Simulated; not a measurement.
# Mn3P2: from a guess to a relaxed structure, part 2 of 2

Where does this trial cell of Mn3P2 go when cell and atoms are let free?

DFT PBE, scalar-relativistic, plane waves, PAW.

### 4 Full relaxation

The end of the coarse run is made exact in the group found at a tolerance of 0.06 Å and reduced to its primitive cell.

input.yaml

```yaml
crystal:
  lattice:
    - [3.6747826624, 0.0, 0.0]
    - [-1.8373913312, 3.182455139, 0.0]
    - [0.0, 0.0, 5.5118258115]
  atoms:
    - { symbol: Mn, position: [0.3333333333, 0.6666666667, 0.6487029217], spin: -1.68 }
    - { symbol: Mn, position: [0.6666666667, 0.3333333333, 0.3512970783], spin: -1.68 }
    - { symbol: Mn, position: [0.0, 0.0, 0.0], spin: 2.71 }
    - { symbol: P, position: [0.3333333333, 0.6666666667, 0.2332666088] }
    - { symbol: P, position: [0.6666666667, 0.3333333333, 0.7667333912] }
basis:
  ecutwfc: 420
kpoints:
  mp_grid: { grid: [12, 12, 8] }
hamiltonian:
  xc: pbe
scf:
  occupations: { method: gaussian, width: 0.1 }
output:
  forces: true
  stress: true
  eigenvalues: true
  populations: true
  write_density: true
  write_potential: true
  elf: true
  volumetric_format: npy
magnetization:
  spin_polarized: true
relax:
  adjacent_minimum: "off"
  f_tol: 0.01
  max_steps: 80
  cell: { stress_tol: 0.05 }
```

Run with:

```bash
$ dft run input.yaml --threads 1 --pin off --max-ram 2560MiB --backend cpu --events-out ev --progress --plain --runs-dir out
```

The program printed (excerpt; [...] marks lines left out):

```text
Warning: RAYON_NUM_THREADS=1 ignored (pool sized by the plan → 1); use --threads N
[...]
Pseudopotentials: kind: paw
Pseudopotential: Mn, paw, valence charge 15, recommended cutoff 420 eV (normal), Mn.paw
Pseudopotential: P, paw, valence charge 5, recommended cutoff 420 eV (normal), P.paw
Functional definition: PBE
[...]
Crystal: 5 atoms, lattice volume = 64.460 Å³
Basis set: ecut = 420 eV, 1231 PW (Γ), exchange–correlation on 50×50×80 points (8 copies of the dense FFT grid, shifted against one another)
Bands: 37, of which v1, the nominal top of the filled ones, is band 28 counted from 1 (27 counted from 0)
Symmetry: 12 space group operations
Space group: P-3m1 (ITA 164), of the structure as read, at distance tolerance 4.0e-5 Å
Magnetic group: BNS 164.85 (UNI 1315), of the structure as read, at distance tolerance 4.0e-5 Å
k-points: 131 of 1152
[...]
Starting moments: Σ|m| = 6.07 μB on 3 of 5 sites
[...]
  F+E_penalty+E_count = -13209.75971361 eV   max|allowed force component| = 1.980e-3 eV/Å   (the final SCF, on the basis selected at the relaxed cell)
  cell:  # Å, volume = 64.4975 Å³
    - [3.677297921904072, 0.0, 0.0]
    - [-1.838648960952036, 3.1846334176526514, 8.15276691551967e-34]
    - [0.0, 1.412011455220326e-33, 5.507499498904714]
  atoms:
    - { symbol: Mn, position: [0.3333333333333333, 0.6666666666666666, 0.6487191735916985] }
    - { symbol: Mn, position: [0.6666666666666666, 0.3333333333333333, 0.3512808264083015] }
    - { symbol: Mn, position: [3.3588278358498934e-36, -2.017237070396786e-36, 7.868188941845007e-21] }
    - { symbol: P, position: [0.3333333333333333, 0.6666666666666666, 0.23296728192693658] }
    - { symbol: P, position: [0.6666666666666666, 0.3333333333333333, 0.7670327180730634] }
--- Löwdin populations: 5 sites ---
  site symbol       q [e]    m [muB]
     0     Mn     14.6602    -1.7357
     1     Mn     14.6602    -1.7357
     2     Mn     14.4818     2.6388
     3      P      5.2525     0.0377
     4      P      5.2525     0.0377
  spilling = 0.012598 (of n_electrons = 55.000000)
```

It took 6.3 min on 1 thread of Arm Neoverse N1, shared host; peak memory 0.72 GiB.

Step by step:

```csv
step,energy from step 1 (eV/cell),largest force component (eV/Å),pressure (GPa),volume (Å³)
1,0.0000,0.0174,0.13,64.46
2,-0.0001,0.0087,0.08,64.47
3,-0.0001,0.0021,0.00,64.50
4,-0.0001,0.0020,0.00,64.50
```

Step 1 is the start. Step 4 repeats the geometry before it on a plane-wave basis chosen anew for that cell, so its energy need not be comparable with the rows above.

|  | before | after | change |
| --- | --- | --- | --- |
| a (Å) | 3.675 | 3.677 | +0.1 % |
| b (Å) | 3.675 | 3.677 | +0.1 % |
| c (Å) | 5.512 | 5.507 | -0.1 % |
| volume (Å³/atom) | 12.89 | 12.90 | +0.1 % |
| shortest distance (Å) | 2.219 | 2.221 | +0.1 % |
| space group (0.01 Å) | P-3m1 | P-3m1 | same |

Forces and stress were held to the start's 12 operations: a distortion of lower symmetry was not tested.

By site:

```
atom  moment in the atom's sphere (μB)  Löwdin electrons
 Mn1                             -1.53             14.66
 Mn2                             -1.53             14.66
 Mn3                              2.46             14.48
  P4                              0.03              5.25
  P5                              0.03              5.25
```

The Löwdin counts miss 0.69 of the 55 electrons, which the atomic orbitals do not span, so they are no charges.

Density in a lattice plane of the grid's cell (edges 3.68 and 5.51 Å, at 0.333 of the third edge), which holds Mn and P.

Ten even steps from ' ' (0.08 e/Å³) to '@' (25.14 e/Å³):
```
                                
                                
                                
                                
                                
                                
                                
                                
                                
                                
                  ..::::..      
                ..--****==..    
                ..==@@@@**::    
                ..--++**==..    
                    ......      
                                
                                
                                
                                
                                
```
Columns run along the first of these edges and rows up along the second, over one cell in 16 and 20 even steps from the bottom left corner. Atoms in the plane (fractional): Mn at (0.67, 0.35), P at (0.67, 0.77).

ELF in the same plane.

Ten even steps from '0' (0.01) to '9' (0.89):
```
2111113466776653
3222235788777875
5433357886324787
6433457862001588
5322347861000488
4211236774113687
3111125787767876
2111124677777764
3111123444444444
3222233212222123
3333332124565312
2444432247898521
3455542258998632
4666653247897522
5777764224564323
6777765311221124
5666665321111134
3444443321111223
2222222222222222
1111111233444321
```
Columns run along the first of these edges and rows up along the second, over one cell in 16 and 20 even steps from the bottom left corner. Atoms in the plane (fractional): Mn at (0.67, 0.35), P at (0.67, 0.77).

Both are smooth fields of the valence electrons: close to the nuclei they are not physical.

Spin density (up less down) in a lattice plane of the grid's cell (edges 3.68 and 5.51 Å, at 0.333 of the third edge), which holds Mn and P.

Ten even steps from ' ' (-2.99 e/Å³) to '@' (0.08 e/Å³):
```
@@@@@@@@@@@@@@@@@@@@@@@@@@@@@@@@
@@@@@@@@@@@@@@@@@@@@@@@@@@@@@@@@
@@@@@@@@@@@@@@@@@@@@@@@@@@@@@@@@
@@@@@@@@@@@@@@@@@@@@@@@@@@@@@@@@
@@@@@@@@@@@@@@@@@@@@@@@@@@@@@@@@
@@@@@@@@@@@@@@@@@@@@@@@@@@@@@@@@
@@@@@@@@@@@@@@@@@@@@@@@@@@@@@@@@
@@@@@@@@@@@@@@@@@@@@@@@@@@@@@@@@
@@@@@@@@@@@@@@@@@@@@@@@@@@@@@@@@
@@@@@@@@@@@@@@@@@@@@@@@@@@@@@@@@
@@@@@@@@@@@@@@@@@@%%####%%@@@@@@
@@@@@@@@@@@@@@@@%%**----++%%@@@@
@@@@@@@@@@@@@@@@##==    --##%%@@
@@@@@@@@@@@@@@@@%%##==--**%%@@@@
@@@@@@@@@@@@@@@@@@%%####%%@@@@@@
@@@@@@@@@@@@@@@@@@@@@@@@@@@@@@@@
@@@@@@@@@@@@@@@@@@@@@@@@@@@@@@@@
@@@@@@@@@@@@@@@@@@@@@@@@@@@@@@@@
@@@@@@@@@@@@@@@@@@@@@@@@@@@@@@@@
@@@@@@@@@@@@@@@@@@@@@@@@@@@@@@@@
```
Columns run along the first of these edges and rows up along the second, over one cell in 16 and 20 even steps from the bottom left corner. Atoms in the plane (fractional): Mn at (0.67, 0.35), P at (0.67, 0.77).

The highest ELF values outside the cores: 0.80 beside P, off the lines to its neighbours, 0.8 Å from P; 0.79 on the P–Mn line, 0.9 Å from P.

### 5 Outcome

What follows sums up all 2 parts. Changes of volume or cell count from the first structure of part 1.

```
                              quantity                                                                       value
symmetry at the end (tolerance 0.05 Å)                                                 space group P-3m1 (No. 164)
                     conventional cell  a = 3.677 Å, b = 3.677 Å, c = 5.507 Å, α = 90.00°, β = 90.00°, γ = 120.00°
                                volume                                                               12.90 Å³/atom
     energy over the elements, black P                                                               -0.36 eV/atom
                       gap on the mesh                                                                none (metal)
                          total moment                                                               -0.80 μB/cell
```

In words: The space group P-3m1 (No. 164) is kept, and the volume per atom shrinks by 30.9 % from the first guess. A negative formation energy is needed for stability but isn't enough; other structures and compounds were not set against it here. No finished test with a distortion of lower symmetry is shown, so the end may be a saddle point. Other magnetic orders were not searched.
